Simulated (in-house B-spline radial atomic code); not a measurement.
**Bh: density, ELF and screening along the radius**

Aim: the shell structure of Bh in the radial density, the electron localisation function and the screened nuclear charge, under several settings.

Program: in-house B-spline radial atomic code version 1. Level of theory: several methods, spin-polarised, as named in each step; spherical all-electron atom at the radial basis limit. These are calculated values, not measurements, unless marked.

## (1) The system

| Item | Value |
| --- | --- |
| element | bohrium (Z = 107) |
| charge | 0 |
| electrons | 107 |
| configuration | [Rn] 5f14 6d5 7s2 |
| nucleus | point (non-relativistic runs) or finite (X2C runs) |

Outer shells as boxes (Hund's rule):

[Rn] 5f14 6d5 7s2
```
[Rn] core
5f [↑↓][↑↓][↑↓][↑↓][↑↓][↑↓][↑↓]
6d [↑ ][↑ ][↑ ][↑ ][↑ ]
7s [↑↓]
```

Where spins are not typed, each open shell is filled with up spins first.

## (2) M06-L, X2C, [Rn] 5f14 6d5 7s2

Settings of the run:

```ini
Z = 107
electrons = 107.0
configuration = [Rn] 5f14 6d5 7s2
hamiltonian = x2c
method = m06l
spin_polarised = True
nucleus = fermi
rms_radius = 5.973322202599964
mass_number = 270
atomic_mass = 270.133366
speed_of_light = 137.035999084
```

Run with:

```
> python run_scf.py task.json out
```

The settings of every run stand in task.json; they run in order.

The program writes no log. Results of the run, from its result record (rounded, main fields):

```text
{
  "status": "converged",
  "scf [iteration, energy, orbital gradient]": [
    [1, -41559.9652007, 0.43],
    [2, -41560.022113, 0.0136],
    [3, -41560.0252294, 0.0118],
    [4, -41560.0257207, 0.00489],
    [5, -41560.0257774, 0.00227],
    [6, -41560.0257776, 0.0018],
    [7, -41560.0258008, 0.00155],
    [8, -41560.0258127, 0.000954],
    [9, -41560.0258214, 0.00194],
    [10, -41560.0258128, 0.00149],
    [11, -41560.0258081, 0.00159],
    [12, -41560.0258218, 0.00164],
    [13, -41560.0258233, 0.00146],
    [14, -41560.0258235, 0.00123],
    [15, -41560.025825, 0.000858],
    [16, -41560.0258262, 0.000132],
    [17, -41560.0258263, 2.84e-05],
    [18, -41560.0258263, 2.2e-05],
    [19, -41560.0258263, 5.64e-06],
    [20, -41560.0258263, 2.53e-06],
    [21, -41560.0258263, 7.47e-07]
  ],
  "energy [hartree]": {"total": -41560.0258263, "kinetic": 56596.4259618, "nuclear": -112653.685896, "coulomb": 15147.4879038, "xc": -650.2537956},
  "orbitals [hartree, bohr; first row names the columns]": [
    ["name", "occ", "eps", "<r>", "<r^2>", "<1/r>", "r_max"],
    ["1s up", 1.0, -6209.8241, 0.0096574, 0.00014011, 204.05, 0.0047946],
    ["1s down", 1.0, -6209.8243, 0.0096574, 0.00014011, 204.05, 0.0047946],
    ["2s up", 1.0, -1237.1676, 0.043604, 0.0023344, 50.452, 0.037198],
    ["2s down", 1.0, -1237.1619, 0.043604, 0.0023344, 50.452, 0.037197],
    ["2p up", 3.0, -972.78728, 0.042981, 0.0022925, 30.69, 0.032743],
    ["2p down", 3.0, -972.78226, 0.042981, 0.0022925, 30.69, 0.032743],
    ["3s up", 1.0, -327.9786, 0.11555, 0.015471, 17.135, 0.10779],
    ["3s down", 1.0, -327.97756, 0.11555, 0.015471, 17.134, 0.10779],
    ["3p up", 3.0, -256.41615, 0.1229, 0.017676, 12.016, 0.11365],
    ["3p down", 3.0, -256.41495, 0.12289, 0.017676, 12.016, 0.11365],
    ["3d up", 5.0, -202.85372, 0.1145, 0.015323, 10.461, 0.094581],
    ["3d down", 5.0, -202.85012, 0.1145, 0.015323, 10.461, 0.094582],
    ["4s up", 1.0, -91.421153, 0.24851, 0.069924, 7.0841, 0.23927],
    ["4s down", 1.0, -91.417929, 0.24851, 0.069925, 7.0837, 0.23927],
    ["4p up", 3.0, -68.000398, 0.27297, 0.084826, 5.3796, 0.26154],
    ["4p down", 3.0, -67.99805, 0.27297, 0.084822, 5.3795, 0.26155],
    ["4d up", 5.0, -47.775962, 0.28436, 0.093031, 4.6916, 0.26608],
    ["4d down", 5.0, -47.772313, 0.28435, 0.093022, 4.6917, 0.26609],
    ["5s up", 1.0, -22.419405, 0.49987, 0.2794, 3.1421, 0.48202],
    ["5s down", 1.0, -22.40586, 0.50002, 0.27959, 3.1412, 0.48202],
    ["5p up", 3.0, -14.784998, 0.56708, 0.36077, 2.477, 0.54164],
    ["5p down", 3.0, -14.777247, 0.56739, 0.36114, 2.4752, 0.54177],
    ["4f up", 7.0, -29.221349, 0.2723, 0.085693, 4.3093, 0.22579],
    ["4f down", 7.0, -29.217394, 0.27228, 0.085682, 4.3094, 0.22579],
    ["5d up", 5.0, -7.6671899, 0.64933, 0.47798, 2.0674, 0.60177],
    ["5d down", 5.0, -7.6642406, 0.6493, 0.47771, 2.0664, 0.6021],
    ["6s up", 1.0, -3.5557073, 1.0655, 1.268, 1.3216, 0.9846],
    ["6s down", 1.0, -3.5137052, 1.0565, 1.2464, 1.3369, 0.97995],
    ["6p up", 3.0, -1.6704073, 1.3352, 2.0038, 0.97943, 1.1897],
    ["6p down", 3.0, -1.5791459, 1.321, 1.9636, 0.99449, 1.1786],
    ["5f up", 7.0, -1.343808, 0.83216, 0.81921, 1.5742, 0.68595],
    ["5f down", 7.0, -1.3261278, 0.82396, 0.80007, 1.5853, 0.68576],
    ["6d up", 5.0, -0.18882546, 2.1737, 5.5909, 0.59481, 1.6629],
    ["7s up", 1.0, -0.28953043, 2.8387, 9.0687, 0.4508, 2.4486],
    ["7s down", 1.0, -0.21334396, 3.0762, 10.759, 0.41397, 2.5406]
  ],
  "sum_r [bohr^k]": {"-1": 1134.157, "1": 60.63169, "2": 84.12487},
  "radius_at_0.001 [bohr]": 4.748,
  "radius_enclosing_fraction [bohr]": {"0.5": 0.3214, "0.9": 1.321, "0.99": 3.425},
  "slater [hartree]": {
    "F0(6d up,6d up)": 0.41842,
    "F2(6d up,6d up)": 0.21574,
    "F4(6d up,6d up)": 0.14155,
    "F0(6d up,7s up)": 0.35205,
    "G2(6d up,7s up)": 0.13335,
    "F0(6d up,7s down)": 0.33412,
    "F0(7s up,7s up)": 0.31744,
    "F0(7s up,7s down)": 0.30467,
    "F0(7s down,7s down)": 0.29336
  }
}
```

It took 1.4 s on 1 thread, shared host.

radius_at_0.001 is where the density falls to 0.001 electrons per bohr³. Meta-GGA runs start from a PBE run whose iterations are not counted.

Fields along the radius, from the same record (one point in 2):

```tsv
r (bohr)	4πr²n (1/bohr)	ELF	screened charge r·V (e)	reduced gradient s	4πr²(n↑−n↓)
0.00307	173.0	0.9959	103.9	0.7764	-0.0001065
0.00489	186.0	0.9750	102.4	0.7893	-0.0003391
0.00780	166.4	0.7893	100.1	0.8313	-0.0009739
0.0124	140.1	0.3388	96.96	0.6633	-0.001978
0.0198	169.3	0.4739	92.36	0.3016	0.0004695
0.0316	221.6	0.7534	85.97	0.3747	0.02624
0.0504	180.6	0.4198	77.67	0.4651	0.1029
0.0804	203.2	0.5679	67.04	0.1927	0.1156
0.128	178.6	0.5302	54.59	0.4293	-0.02986
0.204	160.7	0.5586	41.00	0.1603	0.1985
0.326	102.4	0.4926	28.03	0.5255	-0.008584
0.519	65.78	0.5839	16.95	0.2178	0.4774
0.828	38.31	0.4882	8.333	0.4779	-0.1482
1.32	14.60	0.5091	3.439	0.6066	2.326
2.10	4.446	0.4146	1.120	0.7961	2.448
3.35	1.295	0.4526	0.1992	1.213	0.6624
5.35	0.1164	0.09474	0.009320	4.579	0.02256
8.53	0.001769	0.0005969	0.0001196	22.58	0.00003
```

## (3) BLYP, X2C, [Rn] 5f14 6d5 7s2

The settings differ from step 2 so:

```diff
@@ -4,3 +4,3 @@
 hamiltonian = x2c
-method = m06l
+method = b88,lyp
 spin_polarised = True
```

From the record:

```text
{
  "status": "converged",
  "iterations": 11,
  "energy [hartree]": {"total": -41566.3114724, "kinetic": 56630.4491761, "nuclear": -112684.638396, "coulomb": 15144.313267, "xc": -656.435519347},
  "orbitals [hartree, bohr; first row names the columns]": [
    ["name", "occ", "eps", "<r>"],
    ["1s up", 1.0, -6206.6566, 0.009654],
    ["1s down", 1.0, -6206.6567, 0.009654],
    ["2s up", 1.0, -1234.5349, 0.043613],
    ["2s down", 1.0, -1234.5308, 0.043613],
    ["2p up", 3.0, -970.91498, 0.042973],
    ["2p down", 3.0, -970.91133, 0.042973],
    ["3s up", 1.0, -326.389, 0.11563],
    ["3s down", 1.0, -326.38773, 0.11563],
    ["3p up", 3.0, -255.28738, 0.12295],
    ["3p down", 3.0, -255.28607, 0.12295],
    ["3d up", 5.0, -202.13235, 0.11444],
    ["3d down", 5.0, -202.12968, 0.11445],
    ["4s up", 1.0, -90.536338, 0.24871],
    ["4s down", 1.0, -90.533133, 0.24871],
    ["4p up", 3.0, -67.333125, 0.27351],
    ["4p down", 3.0, -67.330235, 0.27351],
    ["4d up", 5.0, -47.387473, 0.28472],
    ["4d down", 5.0, -47.384033, 0.28471],
    ["5s up", 1.0, -22.165097, 0.49725],
    ["5s down", 1.0, -22.157234, 0.49728],
    ["5p up", 3.0, -14.500398, 0.56606],
    ["5p down", 3.0, -14.493487, 0.5661],
    ["4f up", 7.0, -29.035117, 0.27235],
    ["4f down", 7.0, -29.03188, 0.27234],
    ["5d up", 5.0, -7.4885048, 0.6501],
    ["5d down", 5.0, -7.4818124, 0.64984],
    ["6s up", 1.0, -3.5448895, 1.0585],
    ["6s down", 1.0, -3.5101031, 1.0529],
    ["6p up", 3.0, -1.6481029, 1.3279],
    ["6p down", 3.0, -1.5837045, 1.3176],
    ["5f up", 7.0, -1.3008479, 0.83545],
    ["5f down", 7.0, -1.2836319, 0.82957],
    ["6d up", 5.0, -0.1820546, 2.1907],
    ["7s up", 1.0, -0.28136723, 2.8524],
    ["7s down", 1.0, -0.2215824, 3.0182]
  ],
  "sum_r [bohr^k]": {"-1": 1134.563, "1": 60.69406, "2": 84.59177}
}
```

It took 0.51 s on 1 thread, shared host.

The record's radial tables, every 4th point:

```tsv
r (bohr)	4πr²n (1/bohr)	ELF	screened charge r·V (e)	reduced gradient s	4πr²(n↑−n↓)
0.00305	172.7	0.9959	103.9	0.7775	-0.00002
0.00775	166.9	0.7946	100.2	0.8310	-0.0007571
0.0197	168.7	0.4696	92.41	0.3037	0.001190
0.0499	181.8	0.4300	77.87	0.4683	0.09998
0.127	180.3	0.5398	54.81	0.4264	-0.02229
0.321	106.4	0.5166	28.43	0.5139	-0.002408
0.816	39.42	0.4971	8.561	0.4677	-0.08872
2.07	4.647	0.4130	1.164	0.7867	2.480
5.25	0.1493	0.1144	0.01443	3.392	0.04924
```

## (4) OLYP, X2C, [Rn] 5f14 6d5 7s2

The settings differ from step 3 so:

```diff
@@ -4,3 +4,3 @@
 hamiltonian = x2c
-method = b88,lyp
+method = optx,lyp
 spin_polarised = True
```

From the record:

```text
{
  "status": "converged",
  "iterations": 11,
  "energy [hartree]": {"total": -41576.8941796, "kinetic": 56638.1998888, "nuclear": -112706.405654, "coulomb": 15158.6484398, "xc": -667.336854322},
  "orbitals [hartree, bohr; first row names the columns]": [
    ["name", "occ", "eps", "<r>"],
    ["1s up", 1.0, -6205.0669, 0.009656],
    ["1s down", 1.0, -6205.0671, 0.009656],
    ["2s up", 1.0, -1234.76, 0.043617],
    ["2s down", 1.0, -1234.7556, 0.043617],
    ["2p up", 3.0, -971.22272, 0.042976],
    ["2p down", 3.0, -971.21886, 0.042976],
    ["3s up", 1.0, -326.56628, 0.11563],
    ["3s down", 1.0, -326.56473, 0.11563],
    ["3p up", 3.0, -255.47426, 0.12294],
    ["3p down", 3.0, -255.47268, 0.12294],
    ["3d up", 5.0, -202.37039, 0.11441],
    ["3d down", 5.0, -202.3674, 0.11441],
    ["4s up", 1.0, -90.624071, 0.24865],
    ["4s down", 1.0, -90.620787, 0.24865],
    ["4p up", 3.0, -67.414257, 0.27344],
    ["4p down", 3.0, -67.41116, 0.27344],
    ["4d up", 5.0, -47.481668, 0.28455],
    ["4d down", 5.0, -47.477952, 0.28455],
    ["5s up", 1.0, -22.203664, 0.497],
    ["5s down", 1.0, -22.195814, 0.49704],
    ["5p up", 3.0, -14.531021, 0.56577],
    ["5p down", 3.0, -14.52467, 0.56584],
    ["4f up", 7.0, -29.133581, 0.2721],
    ["4f down", 7.0, -29.130103, 0.27209],
    ["5d up", 5.0, -7.5184301, 0.64952],
    ["5d down", 5.0, -7.5130725, 0.64933],
    ["6s up", 1.0, -3.5613573, 1.0577],
    ["6s down", 1.0, -3.5271787, 1.0502],
    ["6p up", 3.0, -1.6611916, 1.327],
    ["6p down", 3.0, -1.5854822, 1.3086],
    ["5f up", 7.0, -1.3239, 0.83358],
    ["5f down", 7.0, -1.3075551, 0.82621],
    ["6d up", 5.0, -0.19058478, 2.1586],
    ["7s up", 1.0, -0.28461166, 2.8127],
    ["7s down", 1.0, -0.19796794, 3.1112]
  ],
  "sum_r [bohr^k]": {"-1": 1134.759, "1": 60.5036, "2": 83.95169}
}
```

Run time: 0.51 s. Hardware: 1 thread, shared host.

Fields along the radius, from the same record (one point in 4):

```tsv
r (bohr)	4πr²n (1/bohr)	ELF	screened charge r·V (e)	reduced gradient s	4πr²(n↑−n↓)
0.00308	173.2	0.9958	103.9	0.7770	0.0003465
0.00783	166.1	0.7857	100.1	0.8312	-0.001151
0.0199	170.1	0.4788	92.29	0.3006	-0.0002743
0.0507	180.2	0.4148	77.54	0.4608	0.1058
0.129	176.9	0.5185	54.35	0.4286	-0.02558
0.328	100.8	0.4812	27.85	0.5234	-0.002812
0.835	37.70	0.4870	8.184	0.4730	-0.08842
2.12	4.372	0.4201	1.063	0.7937	2.494
5.41	0.1218	0.1039	0.01310	3.494	0.02210
```

## (5) PBE, X2C, [Xe] 4f14 5d10 5f14 6s2 6p5 6d6 7s2

The settings differ from step 4 so:

```diff
@@ -2,5 +2,5 @@
 electrons = 107.0
-configuration = [Rn] 5f14 6d5 7s2
+configuration = [Xe] 4f14 5d10 5f14 6s2 6p5 6d6 7s2
 hamiltonian = x2c
-method = optx,lyp
+method = pbe,pbe
 spin_polarised = True
```

From the record:

```text
{
  "status": "converged",
  "iterations": 11,
  "energy [hartree]": {"total": -41563.159398, "kinetic": 56623.4592696, "nuclear": -112666.485161, "coulomb": 15134.4713011, "xc": -654.60480765},
  "orbitals [hartree, bohr; first row names the columns]": [
    ["name", "occ", "eps", "<r>"],
    ["1s up", 1.0, -6206.2968, 0.0096543],
    ["1s down", 1.0, -6206.2942, 0.0096543],
    ["2s up", 1.0, -1234.5488, 0.043614],
    ["2s down", 1.0, -1234.5436, 0.043614],
    ["2p up", 3.0, -970.93007, 0.042975],
    ["2p down", 3.0, -970.92456, 0.042975],
    ["3s up", 1.0, -326.48572, 0.11563],
    ["3s down", 1.0, -326.48317, 0.11563],
    ["3p up", 3.0, -255.3806, 0.12295],
    ["3p down", 3.0, -255.37793, 0.12295],
    ["3d up", 5.0, -202.2275, 0.11445],
    ["3d down", 5.0, -202.22361, 0.11445],
    ["4s up", 1.0, -90.657741, 0.2487],
    ["4s down", 1.0, -90.652641, 0.2487],
    ["4p up", 3.0, -67.452103, 0.27349],
    ["4p down", 3.0, -67.447202, 0.27348],
    ["4d up", 5.0, -47.503565, 0.28469],
    ["4d down", 5.0, -47.497983, 0.28468],
    ["5s up", 1.0, -22.277609, 0.49739],
    ["5s down", 1.0, -22.26585, 0.49743],
    ["5p up", 3.0, -14.61899, 0.56617],
    ["5p down", 3.0, -14.608822, 0.56616],
    ["4f up", 7.0, -29.150828, 0.27234],
    ["4f down", 7.0, -29.145571, 0.27233],
    ["5d up", 5.0, -7.6084803, 0.65005],
    ["5d down", 5.0, -7.5970528, 0.64946],
    ["5f up", 7.0, -1.4152593, 0.83181],
    ["5f down", 7.0, -1.3866719, 0.82451],
    ["6s up", 1.0, -3.6499965, 1.0554],
    ["6s down", 1.0, -3.5915953, 1.0491],
    ["6p up", 3.0, -1.7350868, 1.3164],
    ["6p down", 2.0, -1.6443706, 1.3083],
    ["6d up", 5.0, -0.22438993, 2.0928],
    ["6d down", 1.0, -0.13084345, 2.2402],
    ["7s up", 1.0, -0.29989477, 2.7902],
    ["7s down", 1.0, -0.23559064, 2.9507]
  ],
  "sum_r [bohr^k]": {"-1": 1134.388, "1": 60.87498, "2": 84.76292}
}
```

Wall time 0.51 s (1 thread, shared host).

The record's radial tables, every 4th point:

```tsv
r (bohr)	4πr²n (1/bohr)	ELF	screened charge r·V (e)	reduced gradient s	4πr²(n↑−n↓)
0.00304	172.5	0.9960	103.9	0.7776	0.001009
0.00769	167.4	0.8013	100.2	0.8309	0.01007
0.0195	167.3	0.4602	92.53	0.3070	0.04865
0.0493	183.2	0.4423	78.12	0.4730	0.08770
0.125	183.8	0.5604	55.27	0.4222	-0.02149
0.317	109.7	0.5367	28.78	0.5075	0.002134
0.802	40.68	0.5081	8.895	0.4714	0.1447
2.03	5.162	0.4173	1.243	0.7395	2.325
5.14	0.1541	0.09333	0.01445	3.419	0.01564
```

## (6) Results

| run | total energy (hartree) | highest level (eV) | radius holding 50 / 90 / 99 % (bohr) | radius at n = 0.001 (bohr) | ELF minima on the full grid (bohr) |
| --- | --- | --- | --- | --- | --- |
| M06-L, X2C, [Rn] 5f14 6d5 7s2 | -41560.0258 | -5.138 | 0.321 / 1.32 / 3.42 | 4.75 | 0.016, 0.064, 0.16, 0.41, 1.1, 2.1 |
| BLYP, X2C, [Rn] 5f14 6d5 7s2 | -41566.3115 | -4.954 | 0.322 / 1.32 / 3.41 | 4.72 | 0.016, 0.063, 0.16, 0.41, 1.0, 2.1 |
| OLYP, X2C, [Rn] 5f14 6d5 7s2 | -41576.8942 | -5.186 | 0.321 / 1.32 / 3.38 | 4.69 | 0.016, 0.064, 0.16, 0.41, 1.1, 2.1 |
| PBE, X2C, [Xe] 4f14 5d10 5f14 6s2 6p5 6d6 7s2 | -41563.1594 | -3.560 | 0.322 / 1.34 / 3.38 | 4.67 | 0.015, 0.062, 0.16, 0.40, 1.0, 2.0 |

What this shows: In the first run ELF has 6 minima on the grid, which mark the borders between shells. On the record's full grid the screened charge (r times the electrostatic potential) falls from 106.8 near the nucleus to 0.00 at 11 bohr; far out it tends to the net charge, 0. The grid is coarse (about 26 % a step), so the places of minima are rough. For X2C runs ELF uses the non-relativistic kinetic energy density, and the fields carry no picture-change correction.
